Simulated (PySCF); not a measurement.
# CoCl₅ (-2): ligand-field states, spin distribution, part 2 of 3

PySCF 2.14.0. Atoms count from 0.

### Step 5. Spin distribution: unrestricted DFT, spin states

Job settings and geometry (Å):

```
{"job": {"kind": "spin", "xc": "TPSSh"}, "charge": -2, "metal": "Co", "open_shell": "d6"}
Co     0.000000     0.000000     0.000000
Cl    -0.025981     0.017985     2.409470
Cl    -0.025981     0.017985    -2.409470
Cl     2.256408    -0.089108     0.000000
Cl    -1.059141     1.954799     0.000000
Cl    -0.991181    -2.015662    -0.000000
```

With the program's defaults for keys left out, this is: unrestricted DFT energies of the spin multiplicities at one geometry, beside CASSCF and NEVPT2 of the metal shell.

The log of the run:

```text
multiplicity 5
final grid: 72024 points
cycle   1  E = -3699.9640080618  dE =  1.141e+00  |g| = 2.112e+00  |ddm| = 1.367e+00
cycle   2  E = -3679.8605761290  dE =  2.010e+01  |g| = 5.752e+00  |ddm| = 1.407e+01
cycle   3  E = -3699.2723949720  dE = -1.941e+01  |g| = 2.653e+00  |ddm| = 1.409e+01
cycle   4  E = -3699.1050885857  dE =  1.673e-01  |g| = 2.687e+00  |ddm| = 1.247e+00
cycle   5  E = -3699.0409146300  dE =  6.417e-02  |g| = 2.706e+00  |ddm| = 1.421e+00
cycle   6  E = -3699.4585348178  dE = -4.176e-01  |g| = 2.466e+00  |ddm| = 1.310e+00
cycle   7  E = -3699.6451883002  dE = -1.867e-01  |g| = 2.387e+00  |ddm| = 1.303e+00
cycle   8  E = -3699.1434048326  dE =  5.018e-01  |g| = 2.628e+00  |ddm| = 8.765e-01
cycle   9  E = -3699.0698912391  dE =  7.351e-02  |g| = 2.662e+00  |ddm| = 1.116e-01
cycle  10  E = -3696.9048268883  dE =  2.165e+00  |g| = 3.564e+00  |ddm| = 1.348e+00
cycle  11  E = -3684.4532808601  dE =  1.245e+01  |g| = 5.647e+00  |ddm| = 1.336e+01
cycle  12  E = -3698.8629606476  dE = -1.441e+01  |g| = 2.732e+00  |ddm| = 1.336e+01
cycle  13  E = -3698.8864356472  dE = -2.347e-02  |g| = 2.767e+00  |ddm| = 7.883e-01
cycle  14  E = -3698.8303375836  dE =  5.610e-02  |g| = 2.800e+00  |ddm| = 1.583e-01
cycle  15  E = -3698.1390261567  dE =  6.913e-01  |g| = 3.090e+00  |ddm| = 1.708e+00
cycle  16  E = -3699.4249278770  dE = -1.286e+00  |g| = 2.530e+00  |ddm| = 1.596e+00
cycle  17  E = -3698.4295088867  dE =  9.954e-01  |g| = 3.042e+00  |ddm| = 1.430e+00
cycle  18  E = -3698.5198550835  dE = -9.035e-02  |g| = 2.988e+00  |ddm| = 1.447e-01
cycle  19  E = -3698.4870480681  dE =  3.281e-02  |g| = 2.935e+00  |ddm| = 1.286e+00
cycle  20  E = -3681.4518778165  dE =  1.704e+01  |g| = 5.477e+00  |ddm| = 1.411e+01
cycle  21  E = -3697.1694850382  dE = -1.572e+01  |g| = 3.709e+00  |ddm| = 1.414e+01
cycle  22  E = -3697.3976125051  dE = -2.281e-01  |g| = 3.580e+00  |ddm| = 7.383e-01
cycle  23  E = -3697.5098159227  dE = -1.122e-01  |g| = 3.566e+00  |ddm| = 1.182e+00
cycle  24  E = -3697.0862147653  dE =  4.236e-01  |g| = 3.602e+00  |ddm| = 1.135e+00
cycle  25  E = -3696.7482550849  dE =  3.380e-01  |g| = 3.727e+00  |ddm| = 1.886e+00
cycle  26  E = -3696.8743868890  dE = -1.261e-01  |g| = 3.670e+00  |ddm| = 1.626e+00
cycle  27  E = -3696.1559172248  dE =  7.185e-01  |g| = 3.917e+00  |ddm| = 1.781e+00
cycle  28  E = -3695.2245489296  dE =  9.314e-01  |g| = 4.343e+00  |ddm| = 2.132e+00
cycle  29  E = -3675.6689433495  dE =  1.956e+01  |g| = 6.994e+00  |ddm| = 1.632e+01
cycle  30  E = -3698.5258372845  dE = -2.286e+01  |g| = 2.587e+00  |ddm| = 1.628e+01
cycle  31  E = -3700.6183333821  dE = -2.092e+00  |g| = 1.327e+00  |ddm| = 2.090e+00
cycle  32  E = -3701.1141589618  dE = -4.958e-01  |g| = 5.037e-01  |ddm| = 7.764e-01
cycle  33  E = -3701.1799820647  dE = -6.582e-02  |g| = 1.545e-01  |ddm| = 2.586e-01
cycle  34  E = -3701.1859347936  dE = -5.953e-03  |g| = 9.887e-02  |ddm| = 1.956e-01
cycle  35  E = -3701.1894617038  dE = -3.527e-03  |g| = 2.761e-02  |ddm| = 8.558e-02
cycle  36  E = -3701.1896964865  dE = -2.348e-04  |g| = 6.940e-03  |ddm| = 2.584e-02
cycle  37  E = -3701.1897156143  dE = -1.913e-05  |g| = 6.205e-03  |ddm| = 1.088e-02
cycle  38  E = -3701.1897414574  dE = -2.584e-05  |g| = 1.717e-03  |ddm| = 9.625e-03
cycle  39  E = -3701.1897507463  dE = -9.289e-06  |g| = 1.388e-03  |ddm| = 5.669e-03
cycle  40  E = -3701.1897576441  dE = -6.898e-06  |g| = 1.272e-03  |ddm| = 4.292e-03
SCF not converged, last energy = -3701.1897576441
restart with level shift 0.25
final grid: 72024 points
cycle   1  E = -3701.1606134217  dE = -5.607e-02  |g| = 3.008e-01  |ddm| = 4.396e-01
cycle   2  E = -3701.1077982777  dE =  5.282e-02  |g| = 6.006e-01  |ddm| = 3.907e-01
cycle   3  E = -3701.1825724332  dE = -7.477e-02  |g| = 1.185e-01  |ddm| = 1.676e-01
cycle   4  E = -3701.1890996971  dE = -6.527e-03  |g| = 6.159e-02  |ddm| = 9.857e-02
cycle   5  E = -3701.1904214654  dE = -1.322e-03  |g| = 1.280e-02  |ddm| = 5.071e-02
cycle   6  E = -3701.1905873616  dE = -1.659e-04  |g| = 3.716e-03  |ddm| = 2.062e-02
cycle   7  E = -3701.1906267436  dE = -3.938e-05  |g| = 5.791e-03  |ddm| = 1.099e-02
cycle   8  E = -3701.1906471026  dE = -2.036e-05  |g| = 5.543e-03  |ddm| = 6.454e-03
cycle   9  E = -3701.1906617686  dE = -1.467e-05  |g| = 3.876e-03  |ddm| = 4.669e-03
cycle  10  E = -3701.1906700084  dE = -8.240e-06  |g| = 2.362e-03  |ddm| = 3.404e-03
cycle  11  E = -3701.1906739395  dE = -3.931e-06  |g| = 1.429e-03  |ddm| = 2.679e-03
cycle  12  E = -3701.1906755450  dE = -1.606e-06  |g| = 1.252e-03  |ddm| = 1.782e-03
cycle  13  E = -3701.1906765550  dE = -1.010e-06  |g| = 9.201e-04  |ddm| = 1.451e-03
cycle  14  E = -3701.1906771259  dE = -5.710e-07  |g| = 6.101e-04  |ddm| = 1.053e-03
level shift removed, Fock matrix diagonalised once more
converged SCF energy = -3701.1906771259
multiplicity 3
final grid: 72024 points
cycle   1  E = -3700.8921968638  dE =  1.923e-01  |g| = 1.041e+00  |ddm| = 8.780e-01
cycle   2  E = -3687.3125586127  dE =  1.358e+01  |g| = 5.483e+00  |ddm| = 1.253e+01
cycle   3  E = -3701.1592176607  dE = -1.385e+01  |g| = 3.237e-01  |ddm| = 1.250e+01
cycle   4  E = -3701.1836143486  dE = -2.440e-02  |g| = 1.353e-01  |ddm| = 2.021e-01
cycle   5  E = -3701.1871599251  dE = -3.546e-03  |g| = 7.563e-02  |ddm| = 7.415e-02
cycle   6  E = -3701.1889661571  dE = -1.806e-03  |g| = 2.555e-02  |ddm| = 6.233e-02
cycle   7  E = -3701.1891758864  dE = -2.097e-04  |g| = 1.434e-02  |ddm| = 1.920e-02
cycle   8  E = -3701.1892733600  dE = -9.747e-05  |g| = 4.686e-03  |ddm| = 1.674e-02
cycle   9  E = -3701.1893017316  dE = -2.837e-05  |g| = 1.381e-03  |ddm| = 1.593e-02
cycle  10  E = -3701.1893028235  dE = -1.092e-06  |g| = 1.577e-04  |ddm| = 2.939e-03
cycle  11  E = -3701.1893028357  dE = -1.224e-08  |g| = 9.073e-05  |ddm| = 2.770e-04
converged SCF energy = -3701.1893028357
multiplicity 1
final grid: 72024 points
cycle   1  E = -3700.6845205338  dE =  3.549e-01  |g| = 1.332e+00  |ddm| = 1.008e+00
cycle   2  E = -3682.9641108685  dE =  1.772e+01  |g| = 5.247e+00  |ddm| = 1.325e+01
cycle   3  E = -3700.5665635059  dE = -1.760e+01  |g| = 1.558e+00  |ddm| = 1.327e+01
cycle   4  E = -3701.0693423162  dE = -5.028e-01  |g| = 3.914e-01  |ddm| = 8.441e-01
cycle   5  E = -3701.1419624337  dE = -7.262e-02  |g| = 1.625e-01  |ddm| = 7.101e-01
cycle   6  E = -3701.1496666938  dE = -7.704e-03  |g| = 1.295e-01  |ddm| = 2.427e-01
cycle   7  E = -3701.1544523151  dE = -4.786e-03  |g| = 5.663e-02  |ddm| = 8.065e-02
cycle   8  E = -3701.1553102950  dE = -8.580e-04  |g| = 1.028e-02  |ddm| = 2.552e-02
cycle   9  E = -3701.1553362331  dE = -2.594e-05  |g| = 6.925e-03  |ddm| = 1.204e-02
cycle  10  E = -3701.1553503770  dE = -1.414e-05  |g| = 1.138e-03  |ddm| = 4.197e-03
cycle  11  E = -3701.1553509924  dE = -6.154e-07  |g| = 2.543e-04  |ddm| = 1.115e-03
converged SCF energy = -3701.1553509924
```

Wall time 99 s (1 thread of Arm Neoverse V2, shared host); peak memory 0.75 GiB.

### Step 6. Spin distribution: unrestricted DFT, spin states

Settings changed since step 5:

```diff
@@ -1,2 +1,2 @@
-{"job": {"kind": "spin", "xc": "TPSSh"}, "charge": -2, "metal": "Co", "open_shell": "d6"}
+{"job": {"kind": "spin", "xc": "B3LYP"}, "charge": -2, "metal": "Co", "open_shell": "d6"}
 Co     0.000000     0.000000     0.000000
```

Level: unrestricted DFT energies of the spin multiplicities at one geometry, beside CASSCF and NEVPT2 of the metal shell.

The log of the run:

```text
multiplicity 5
final grid: 72024 points
cycle   1  E = -3700.8554733842  dE =  2.617e-01  |g| = 1.150e+00  |ddm| = 9.039e-01
cycle   2  E = -3690.8790073113  dE =  9.976e+00  |g| = 5.309e+00  |ddm| = 1.251e+01
cycle   3  E = -3701.1593434813  dE = -1.028e+01  |g| = 4.069e-01  |ddm| = 1.249e+01
cycle   4  E = -3701.1937954349  dE = -3.445e-02  |g| = 1.791e-01  |ddm| = 2.084e-01
cycle   5  E = -3701.2015304461  dE = -7.735e-03  |g| = 6.463e-02  |ddm| = 8.495e-02
cycle   6  E = -3701.2026944429  dE = -1.164e-03  |g| = 3.296e-02  |ddm| = 6.299e-02
cycle   7  E = -3701.2030419222  dE = -3.475e-04  |g| = 5.755e-03  |ddm| = 2.056e-02
cycle   8  E = -3701.2030584783  dE = -1.656e-05  |g| = 1.837e-03  |ddm| = 6.706e-03
cycle   9  E = -3701.2030640334  dE = -5.555e-06  |g| = 5.955e-04  |ddm| = 6.239e-03
cycle  10  E = -3701.2030643645  dE = -3.311e-07  |g| = 2.525e-04  |ddm| = 1.161e-03
converged SCF energy = -3701.2030643645
multiplicity 3
final grid: 72024 points
cycle   1  E = -3701.0442127451  dE =  5.338e-02  |g| = 7.502e-01  |ddm| = 7.794e-01
cycle   2  E = -3697.3292182649  dE =  3.715e+00  |g| = 3.503e+00  |ddm| = 8.586e+00
cycle   3  E = -3701.1904676331  dE = -3.861e+00  |g| = 1.736e-01  |ddm| = 8.552e+00
cycle   4  E = -3701.1996617407  dE = -9.194e-03  |g| = 2.351e-02  |ddm| = 1.196e-01
cycle   5  E = -3701.1999667258  dE = -3.050e-04  |g| = 1.999e-02  |ddm| = 3.914e-02
cycle   6  E = -3701.2003272715  dE = -3.605e-04  |g| = 1.387e-02  |ddm| = 3.538e-02
cycle   7  E = -3701.2005791681  dE = -2.519e-04  |g| = 2.729e-03  |ddm| = 3.896e-02
cycle   8  E = -3701.2006197695  dE = -4.060e-05  |g| = 1.221e-03  |ddm| = 2.236e-02
cycle   9  E = -3701.2006212076  dE = -1.438e-06  |g| = 2.683e-04  |ddm| = 4.264e-03
cycle  10  E = -3701.2006212708  dE = -6.320e-08  |g| = 1.501e-04  |ddm| = 6.230e-04
converged SCF energy = -3701.2006212708
multiplicity 1
final grid: 72024 points
cycle   1  E = -3700.9325117415  dE =  1.201e-01  |g| = 9.306e-01  |ddm| = 8.615e-01
cycle   2  E = -3691.8596642283  dE =  9.073e+00  |g| = 5.032e+00  |ddm| = 1.240e+01
cycle   3  E = -3701.1360327003  dE = -9.276e+00  |g| = 3.306e-01  |ddm| = 1.238e+01
cycle   4  E = -3701.1605701229  dE = -2.454e-02  |g| = 1.215e-01  |ddm| = 1.467e-01
cycle   5  E = -3701.1637764611  dE = -3.206e-03  |g| = 5.196e-02  |ddm| = 5.175e-02
cycle   6  E = -3701.1645603439  dE = -7.839e-04  |g| = 1.506e-02  |ddm| = 3.508e-02
cycle   7  E = -3701.1646254438  dE = -6.510e-05  |g| = 3.541e-03  |ddm| = 7.609e-03
cycle   8  E = -3701.1646292038  dE = -3.760e-06  |g| = 3.311e-04  |ddm| = 2.212e-03
cycle   9  E = -3701.1646292869  dE = -8.310e-08  |g| = 4.332e-04  |ddm| = 9.954e-04
converged SCF energy = -3701.1646292869
```

Wall time 29 s (1 thread of Arm Neoverse V2, shared host); peak memory 0.68 GiB.

### Step 7. Spin distribution: unrestricted DFT, spin states

Settings changed since step 6:

```diff
@@ -1,2 +1,2 @@
-{"job": {"kind": "spin", "xc": "B3LYP"}, "charge": -2, "metal": "Co", "open_shell": "d6"}
+{"job": {"kind": "spin", "xc": "PBE0"}, "charge": -2, "metal": "Co", "open_shell": "d6"}
 Co     0.000000     0.000000     0.000000
```

Method: unrestricted DFT energies of the spin multiplicities at one geometry, beside CASSCF and NEVPT2 of the metal shell.

The log of the run:

```text
multiplicity 5
final grid: 72024 points
cycle   1  E = -3699.9669838381  dE =  7.904e-02  |g| = 7.304e-01  |ddm| = 6.835e-01
cycle   2  E = -3698.9206083021  dE =  1.046e+00  |g| = 2.154e+00  |ddm| = 1.364e+00
cycle   3  E = -3700.0963755745  dE = -1.176e+00  |g| = 2.165e-01  |ddm| = 9.286e-01
cycle   4  E = -3700.1110509729  dE = -1.468e-02  |g| = 5.722e-02  |ddm| = 1.790e-01
cycle   5  E = -3700.1123691099  dE = -1.318e-03  |g| = 4.351e-03  |ddm| = 4.539e-02
cycle   6  E = -3700.1124028553  dE = -3.375e-05  |g| = 1.522e-03  |ddm| = 1.068e-02
cycle   7  E = -3700.1124120274  dE = -9.172e-06  |g| = 1.360e-03  |ddm| = 7.123e-03
cycle   8  E = -3700.1124136317  dE = -1.604e-06  |g| = 8.250e-04  |ddm| = 2.780e-03
cycle   9  E = -3700.1124141334  dE = -5.017e-07  |g| = 2.018e-04  |ddm| = 1.464e-03
converged SCF energy = -3700.1124141334
multiplicity 3
final grid: 72024 points
cycle   1  E = -3700.0169183866  dE = -1.006e-03  |g| = 5.393e-01  |ddm| = 6.437e-01
cycle   2  E = -3699.1478518782  dE =  8.691e-01  |g| = 1.899e+00  |ddm| = 1.137e+00
cycle   3  E = -3700.0938950631  dE = -9.460e-01  |g| = 1.396e-01  |ddm| = 8.038e-01
cycle   4  E = -3700.1005711276  dE = -6.676e-03  |g| = 6.008e-02  |ddm| = 1.313e-01
cycle   5  E = -3700.1022845664  dE = -1.713e-03  |g| = 1.565e-02  |ddm| = 5.051e-02
cycle   6  E = -3700.1031446591  dE = -8.601e-04  |g| = 6.705e-03  |ddm| = 7.196e-02
cycle   7  E = -3700.1034199941  dE = -2.753e-04  |g| = 2.222e-03  |ddm| = 7.399e-02
cycle   8  E = -3700.1034251839  dE = -5.190e-06  |g| = 9.829e-04  |ddm| = 6.650e-03
cycle   9  E = -3700.1034255905  dE = -4.066e-07  |g| = 2.563e-04  |ddm| = 3.056e-03
converged SCF energy = -3700.1034255905
multiplicity 1
final grid: 72024 points
cycle   1  E = -3699.9272670868  dE =  3.748e-02  |g| = 6.906e-01  |ddm| = 7.192e-01
cycle   2  E = -3698.1794735815  dE =  1.748e+00  |g| = 2.688e+00  |ddm| = 1.570e+00
cycle   3  E = -3700.0299007980  dE = -1.850e+00  |g| = 3.070e-01  |ddm| = 1.158e+00
cycle   4  E = -3700.0584027874  dE = -2.850e-02  |g| = 5.095e-02  |ddm| = 1.974e-01
cycle   5  E = -3700.0592991275  dE = -8.963e-04  |g| = 7.536e-03  |ddm| = 3.341e-02
cycle   6  E = -3700.0593143858  dE = -1.526e-05  |g| = 2.451e-03  |ddm| = 5.137e-03
cycle   7  E = -3700.0593171273  dE = -2.741e-06  |g| = 6.941e-04  |ddm| = 3.106e-03
cycle   8  E = -3700.0593173018  dE = -1.745e-07  |g| = 1.262e-03  |ddm| = 1.996e-03
cycle   9  E = -3700.0593178265  dE = -5.247e-07  |g| = 1.744e-04  |ddm| = 9.878e-04
converged SCF energy = -3700.0593178265
```

Wall time 27 s (1 thread of Arm Neoverse V2, shared host); peak memory 0.69 GiB.

### Step 8. Ligand-field states: state-averaged CASSCF (basis x2c-TZVPall) in water

Settings changed since step 7:

```diff
@@ -1,2 +1,2 @@
-{"job": {"kind": "spin", "xc": "PBE0"}, "charge": -2, "metal": "Co", "open_shell": "d6"}
+{"job": {"kind": "lf", "basis": "x2c-TZVPall", "nevpt": true, "solvent": "water"}, "charge": -2, "metal": "Co", "open_shell": "d6"}
 Co     0.000000     0.000000     0.000000
```

Method: state-averaged CASSCF of the metal d shell, SC-NEVPT2 on the averaged canonical orbitals, state-interaction spin-orbit coupling.

The log of the run:

```text
basis functions 233, electrons 114, active (6e, 5o)
stage 1: DIIS on the effective Fock matrix, level shift 0.30
cycle   1  E = -3680.2288600647  dE = -3.680e+03  max|g| = 4.480e+00
cycle   2  E = -3681.1068101166  dE = -8.780e-01  max|g| = 5.506e+00
cycle   3  E = -3679.6503201878  dE =  1.456e+00  max|g| = 4.955e+00
cycle   4  E = -3695.3444896102  dE = -1.569e+01  max|g| = 9.389e-01
cycle   5  E = -3695.8158926252  dE = -4.714e-01  max|g| = 5.671e-01
cycle   6  E = -3696.6498446359  dE = -8.340e-01  max|g| = 4.161e-01
cycle   7  E = -3695.5757631957  dE =  1.074e+00  max|g| = 8.094e-01
cycle   8  E = -3693.7422360013  dE =  1.834e+00  max|g| = 1.526e+00
cycle   9  E = -3692.9708714148  dE =  7.714e-01  max|g| = 1.985e+00
cycle  10  E = -3692.9242045017  dE =  4.667e-02  max|g| = 1.691e+00
cycle  11  E = -3693.0478794659  dE = -1.237e-01  max|g| = 2.049e+00
cycle  12  E = -3693.1827181572  dE = -1.348e-01  max|g| = 2.001e+00
cycle  13  E = -3693.2605896337  dE = -7.787e-02  max|g| = 1.967e+00
cycle  14  E = -3693.3963112430  dE = -1.357e-01  max|g| = 1.911e+00
cycle  15  E = -3693.5501315313  dE = -1.538e-01  max|g| = 1.829e+00
stage 2: quasi-Newton rotations from the point of smallest gradient
cycle  17  E = -3696.7654950290  dE = -1.157e-01  max|g| = 1.136e-01
cycle  18  E = -3696.7856653522  dE = -2.017e-02  max|g| = 7.211e-02
cycle  19  E = -3696.7932355256  dE = -7.570e-03  max|g| = 2.846e-02
cycle  20  E = -3696.7941185322  dE = -8.830e-04  max|g| = 1.418e-02
cycle  21  E = -3696.7947127925  dE = -5.943e-04  max|g| = 4.309e-03
cycle  22  E = -3696.7947332002  dE = -2.041e-05  max|g| = 1.601e-03
cycle  23  E = -3696.7947378961  dE = -4.696e-06  max|g| = 4.305e-04
cycle  24  E = -3696.7947383129  dE = -4.168e-07  max|g| = 1.809e-04
cycle  25  E = -3696.7947384632  dE = -1.502e-07  max|g| = 7.543e-05
cycle  26  E = -3696.7947384737  dE = -1.051e-08  max|g| = 3.800e-05
cycle  27  E = -3696.7947384796  dE = -5.924e-09  max|g| = 9.307e-06
converged average energy = -3696.7947384796

 mult deg   label        CASSCF/cm-1   NEVPT2/cm-1
   5   1   5A''                0.0           0.0
   5   1   5A''              431.1         513.2
   3   1   3A'             14707.1        3892.8
   5   1   5A'              2537.2        6226.0
   5   1   5A'              3230.9        7535.5
   3   1   3A''            18103.2       12687.7
   1   1   1A'             24460.1       12809.5
   1   1   1A'             24636.8       13405.4
   3   1   3A''            18986.6       13524.9
   3   1   3A''            18737.6       14212.1
   3   1   3A''            19421.7       15043.1
   5   1   5A'              7862.8       15478.1
   1   1   1A'             26987.9       16708.0
   3   1   3A''            21163.0       19800.5
   3   1   3A''            21234.0       19914.9
   3   1   3A'             22658.0       20857.8
   3   1   3A''            24122.9       21233.0
   3   1   3A''            24511.8       21755.8
   3   1   3A'             23445.7       22387.4
   3   1   3A''            25860.1       24005.7
   3   1   3A''            26379.1       24347.1
   1   1   1A''            29465.8       25011.9
   1   1   1A''            30482.9       26025.0
   3   1   3A''            26949.5       26335.2
   1   1   1A''            30155.5       26446.8
   3   1   3A''            27427.2       26675.4
   3   1   3A'             26491.8       27206.7
   1   1   1A''            31163.4       27786.8
   3   1   3A'             26940.4       28994.0
   3   1   3A'             27577.2       29321.3
   3   1   3A'             27872.4       29342.8
   1   1   1A''            31768.7       29545.0
   1   1   1A''            31706.1       29933.1
   3   1   3A'             28175.3       30595.7
   3   1   3A''            34269.3       31381.4
   3   1   3A''            34151.2       32380.7
   3   1   3A'             30692.2       32501.7
   3   1   3A'             31200.5       33069.0
   3   1   3A'             31293.7       33258.3
   1   1   1A'             33937.7       33332.4
   1   1   1A'             34596.5       34368.4
   1   1   1A''            37403.1       34632.7
   1   1   1A''            38417.3       36171.9
   3   1   3A'             33286.9       36329.7
   3   1   3A'             33809.6       37437.5
   3   1   3A'             33709.8       37595.1
   3   1   3A''            34909.9       39222.6
   1   1   1A'             37967.8       39939.8
   3   1   3A'             39414.9       39991.1
   1   1   1A''            42186.4       40233.9
   1   1   1A'             38113.9       40362.6
   3   1   3A'             39809.3       40499.1
   1   1   1A'             39130.9       40510.0
   3   1   3A''            35100.7       40690.1
   1   1   1A'             39651.1       41389.4
   1   1   1A''            43375.7       41780.5
   1   1   1A'             40250.3       41840.3
   1   1   1A''            42840.8       42582.7
   1   1   1A'             45866.7       42707.9
   1   1   1A''            43111.2       43364.8

spin-orbit levels / cm-1
      0.00  x1  5A'' 0.87 5A'' 0.13
      3.16  x1  5A'' 0.86 5A'' 0.14
     51.92  x1  5A'' 0.96 5A'' 0.03
     85.22  x1  5A'' 0.93 5A'' 0.07
     98.58  x1  5A'' 0.98
    600.94  x1  5A'' 0.98
    604.70  x1  5A'' 0.95
    679.07  x1  5A'' 0.93 5A'' 0.07
    711.72  x1  5A'' 0.84 5A'' 0.14
    722.42  x1  5A'' 0.86 5A'' 0.12
   4031.02  x1  3A' 0.97
   4127.29  x1  3A' 0.97
   4130.79  x1  3A' 0.97
   6153.49  x1  5A' 0.89 5A' 0.10
   6153.58  x1  5A' 0.89 5A' 0.10
   6314.71  x1  5A' 0.96 5A' 0.03
   6317.82  x1  5A' 0.96 5A' 0.03
   6374.11  x1  5A' 0.99
   7679.30  x1  5A' 0.99
   7710.53  x1  5A' 0.96 5A' 0.03
   7713.65  x1  5A' 0.96 5A' 0.03
   7797.18  x1  5A' 0.89 5A' 0.10
   7797.25  x1  5A' 0.89 5A' 0.10
  12231.08  x1  1A' 0.46 3A'' 0.38 3A'' 0.12
  12472.69  x1  3A'' 0.60 1A' 0.23 3A'' 0.10
  12869.21  x1  3A'' 0.99
  13161.01  x1  3A'' 0.57 1A' 0.26 3A'' 0.12
  13346.22  x1  3A'' 0.33 3A'' 0.30 1A' 0.27
  13699.51  x1  3A'' 0.99
  13885.15  x1  3A'' 0.67 1A' 0.23 1A' 0.04
```

Wall time 26 s (1 thread of Arm Neoverse V2, shared host); peak memory 0.96 GiB.

In short:

```csv
quantity,value
spin-orbit constant ζ,514 cm⁻¹
```

Powder susceptibility:

```csv
T (K),χT (cm³ K/mol),μ(eff)
2,1.928,3.93
20,3.103,4.98
100,3.527,5.31
300,3.550,5.33
```

(Part 2 of 3 ends here.)
